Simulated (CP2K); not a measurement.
**C2H6Ge (SMILES C[CH2][GeH]) at GFN1-xTB**

Aim: the energy difference between two shapes of C2H6Ge at GFN1-xTB, from 2 runs. 

The results are computed with CP2K 2026.2.

1 further run of the same task is left out (set aside as unsound or not needed).

## Step 1: Starting point

C2H6Ge has 9 atoms, charge 0, and is taken as a singlet. SMILES: `C[CH2][GeH]`. The shape comes from GFN2-xTB, which is rough for such elements, and wasn't checked as a minimum. This is one conformer, not always the lowest.

Bond lengths: C1–C2 1.527 Å, C2–Ge3 2.036 Å, C1–H4 1.090 Å, C1–H5 1.090 Å, C1–H6 1.089 Å, C2–H7 1.096 Å, C2–H8 1.095 Å, Ge3–H9 1.627 Å. Some angles: C1–C2–Ge3 113.5°, C1–C2–H7 109.4°, C1–C2–H8 109.3°, Ge3–C2–H7 109.9°, Ge3–C2–H8 108.0°, C2–C1–H4 111.4°, C2–C1–H5 110.7°, C2–C1–H6 110.3°, C2–Ge3–H9 91.9°, H7–C2–H8 106.5°.

## Step 2: Energy and gradient at GFN1-xTB

qs.inp

```
&global
  project qs
  run_type ENERGY_FORCE
  print_level MEDIUM
&end global
&force_eval
  method QUICKSTEP
  &dft
    &qs
      method XTB
      eps_default 1.0E-10
      &xtb
        gfn_type 1
        check_atomic_charges F
      &end xtb
    &end qs
    &poisson
      periodic NONE
      poisson_solver ANALYTIC
    &end poisson
    &scf
      scf_guess ATOMIC
      eps_scf 1.0E-06
      max_scf 30
      &ot
        minimizer DIIS
        preconditioner FULL_SINGLE_INVERSE
      &end ot
      &outer_scf
        eps_scf 1.0E-06
        max_scf 5
      &end outer_scf
    &end scf
    # extra output
    &print
      &moments
        periodic F
        reference COM
        max_moment 1
      &end moments
      &mo_cubes
        nlumo 1
        nhomo -1
        write_cube F
      &end mo_cubes
      &hirshfeld OFF
      &end hirshfeld
    &end print
  &end dft
  # structure
  &subsys
    # vacuum box
    &cell
      abc 14.9 14.9 15.7
      periodic NONE
    &end cell
    &coord
      C     -0.570930     0.550600    -0.546270
      C      0.335270    -0.628770    -0.201260
      Ge     1.617110    -0.244350     1.332820
      H     -1.254460     0.301770    -1.358530
      H      0.020790     1.412560    -0.855650
      H     -1.159720     0.841130     0.322160
      H      0.898400    -0.928480    -1.092230
      H     -0.281180    -1.489040     0.081150
      H      0.394720     0.184580     2.317820
    &end coord
    &topology
      &center_coordinates
      &end center_coordinates
    &end topology
  &end subsys
  &print
    &forces ON
    &end forces
  &end print
&end force_eval
```

On the command line:

```sh
$ OMP_NUM_THREADS=1 cp2k.psmp qs.inp > qs.out
```

Output:

```text
CP2K| version string:                                       CP2K version 2026.2
[...]
 GLOBAL| Method name                                                        CP2K
[...]
 GLOBAL| Run type                                                   ENERGY_FORCE
[...]
                             - Atoms:                                          9
[...]
                             - Spherical basis functions:                     29
[...]
 Number of electrons:                                                         18
[...]
     1 OT DIIS     0.80E-01    0.0     0.07524277        -9.0372714755 -9.04E+00
[...]
    12 OT DIIS     0.80E-01    0.0     0.00000079        -9.0737710844 -9.15E-11
  *** SCF run converged in    12 steps ***
[...]
 TB_DIPOLE| Moment [Debye]          1.21603625      -0.14344806       0.15393355
 TB_DIPOLE| Derivative [a.u.]       0.00000000       0.00000000       0.00000000
[...]
 ENERGY| Total FORCE_EVAL ( QS ) energy [hartree]             -9.073771084390495
 FORCES| Atomic forces [hartree/bohr]
 FORCES|   Atom     x               y               z               |f|
 FORCES|      1 -5.50570468E-05  1.11059426E-04 -7.44738088E-04   7.54983638E-04
 FORCES|      2  5.64506859E-03  5.14086332E-04  2.21934652E-03   6.08741186E-03
 FORCES|      3 -1.80539168E-02  3.84014389E-03  8.32328310E-03   2.02476581E-02
 FORCES|      4 -1.58380034E-04 -7.78495329E-04 -3.01482183E-04   8.49723907E-04
 FORCES|      5  3.39790891E-04  1.25204409E-03 -3.06978263E-04   1.33315712E-03
 FORCES|      6 -1.75438666E-03  1.23895161E-03  1.14820357E-03   2.43541477E-03
 FORCES|      7 -5.49208866E-04 -7.09703331E-04 -3.70168330E-04   9.70738785E-04
 FORCES|      8 -4.84934333E-04 -1.05535246E-03 -4.15494434E-04   1.23351763E-03
 FORCES|      9  1.50710243E-02 -4.41273423E-03 -9.55197189E-03   1.83806464E-02
 FORCES| Sum    -2.08166817E-16  2.05564732E-16  8.15320034E-17
 FORCES| Total atomic force                                       3.03706685E-16
[...]
```

Run time: 0.66 s. Hardware: 1 thread of Arm Neoverse N1, shared host; peak memory 0.15 GiB.

## Step 3: The distorted shape at the same level

molecule.inp

```
&GLOBAL
  PROJECT_NAME molecule
  RUN_TYPE ENERGY_FORCE
  PRINT_LEVEL MEDIUM
&END

&FORCE_EVAL
  METHOD QS
  &DFT
    &QS
      METHOD XTB
      EPS_DEFAULT 1.0E-10
      &XTB
        GFN_TYPE 1
        CHECK_ATOMIC_CHARGES F
      &END
    &END
    &POISSON
      PERIODIC NONE
      POISSON_SOLVER ANALYTIC
    &END
    &SCF
      SCF_GUESS ATOMIC
      EPS_SCF 1.0E-06
      MAX_SCF 30
      &OT
        MINIMIZER DIIS
        PRECONDITIONER FULL_SINGLE_INVERSE
      &END
      &OUTER_SCF
        EPS_SCF 1.0E-06
        MAX_SCF 5
      &END
    &END
    &PRINT
      &MOMENTS
        PERIODIC F
        REFERENCE COM
        MAX_MOMENT 1
      &END
      &MO_CUBES
        NLUMO 1
        NHOMO -1
        WRITE_CUBE F
      &END
      &HIRSHFELD OFF
      &END
    &END
  &END
  &SUBSYS
    &CELL
      ABC 14.8 15 15.6
      PERIODIC NONE
    &END
    &COORD
      C     -0.682512     0.560612    -0.532297
      C      0.274230    -0.565073    -0.168453
      Ge     1.620325    -0.290504     1.267579
      H     -1.155875     0.213894    -1.276631
      H     -0.011954     1.417348    -0.893140
      H     -1.180101     0.843066     0.405767
      H      0.886384    -0.927187    -1.000933
      H     -0.319316    -1.579253     0.077977
      H      0.325536     0.149823     2.277172
    &END
    &TOPOLOGY
      &CENTER_COORDINATES
      &END
    &END
  &END
  &PRINT
    &FORCES ON
    &END
  &END
&END
```

On the command line:

```sh
$ OMP_NUM_THREADS=1 cp2k.psmp -i molecule.inp > molecule.out 2>&1
```

Output:

```text
CP2K| version string:                                       CP2K version 2026.2
[...]
 GLOBAL| Method name                                                        CP2K
[...]
 GLOBAL| Run type                                                   ENERGY_FORCE
[...]
                             - Atoms:                                          9
[...]
                             - Spherical basis functions:                     29
[...]
 Number of electrons:                                                         18
[...]
     1 OT DIIS     0.80E-01    0.0     0.07431392        -9.0020810217 -9.00E+00
[...]
    13 OT DIIS     0.80E-01    0.0     0.00000062        -9.0383996055 -2.79E-11
  *** SCF run converged in    13 steps ***
[...]
 TB_DIPOLE| Moment [Debye]          1.25700544      -0.18871732      -0.08613382
 TB_DIPOLE| Derivative [a.u.]       0.00000000       0.00000000       0.00000000
[...]
 ENERGY| Total FORCE_EVAL ( QS ) energy [hartree]             -9.038399605544143
 FORCES| Atomic forces [hartree/bohr]
 FORCES|   Atom     x               y               z               |f|
 FORCES|      1  1.06260958E-01  5.66192120E-02  9.88939789E-02   1.55811249E-01
 FORCES|      2  9.13637518E-04 -5.57922203E-02  7.51190364E-03   5.63030663E-02
 FORCES|      3 -2.90705756E-02  1.04152814E-02  2.61959502E-02   4.04944967E-02
 FORCES|      4 -8.77877062E-02 -3.91577772E-02 -1.03798153E-01   1.41471090E-01
 FORCES|      5 -2.08251433E-02 -1.45875161E-02  1.10035016E-02   2.77048599E-02
 FORCES|      6 -7.04254876E-03  2.59923272E-03 -1.42741862E-02   1.61277988E-02
 FORCES|      7 -4.99360751E-03  6.67739939E-03 -1.14668317E-02   1.41778704E-02
 FORCES|      8  1.57461200E-02  3.87526468E-02 -3.94373785E-03   4.20150092E-02
 FORCES|      9  2.67988661E-02 -5.52625873E-03 -1.01224260E-02   2.91750282E-02
 FORCES| Sum     2.91433544E-16 -4.48426019E-16  2.23779328E-16
 FORCES| Total atomic force                                       5.79738383E-16
[...]
```

Wall time 0.68 s (1 thread of Arm Neoverse N1, shared host); peak memory 0.15 GiB.

## Step 4: Results

Level: GFN1-xTB.

| quantity | value |
| --- | --- |
| first shape: total energy | -9.07377 Eh |
| first shape: dipole moment (from atomic charges alone) | 1.23 D |
| first shape: HOMO energy | -10.46 eV |
| first shape: dispersion energy | -6.57 kJ/mol |
| first shape: largest force on an atom | 1.041 eV/Å |
| distorted shape: total energy | -9.03840 Eh |
| distorted shape: dipole moment (from atomic charges alone) | 1.27 D |
| distorted shape: HOMO energy | -10.50 eV |
| distorted shape: dispersion energy | -6.63 kJ/mol |
| distorted shape: largest force on an atom | 8.012 eV/Å |
| energy change with the atoms displaced | 0.963 eV |

What this shows: With the atoms displaced the energy rises by 0.96 eV (22.2 kcal/mol). The first shape isn't relaxed at this level, so the change isn't measured from a minimum. The largest force (first shape) is 1.04 eV/Å: the shape isn't a stationary point for this species at this level. The dipole (first shape) comes from point charges on the atoms alone, without atomic dipoles, so it is partial. The dipole (distorted shape) comes from point charges on the atoms alone, without atomic dipoles, so it is partial.
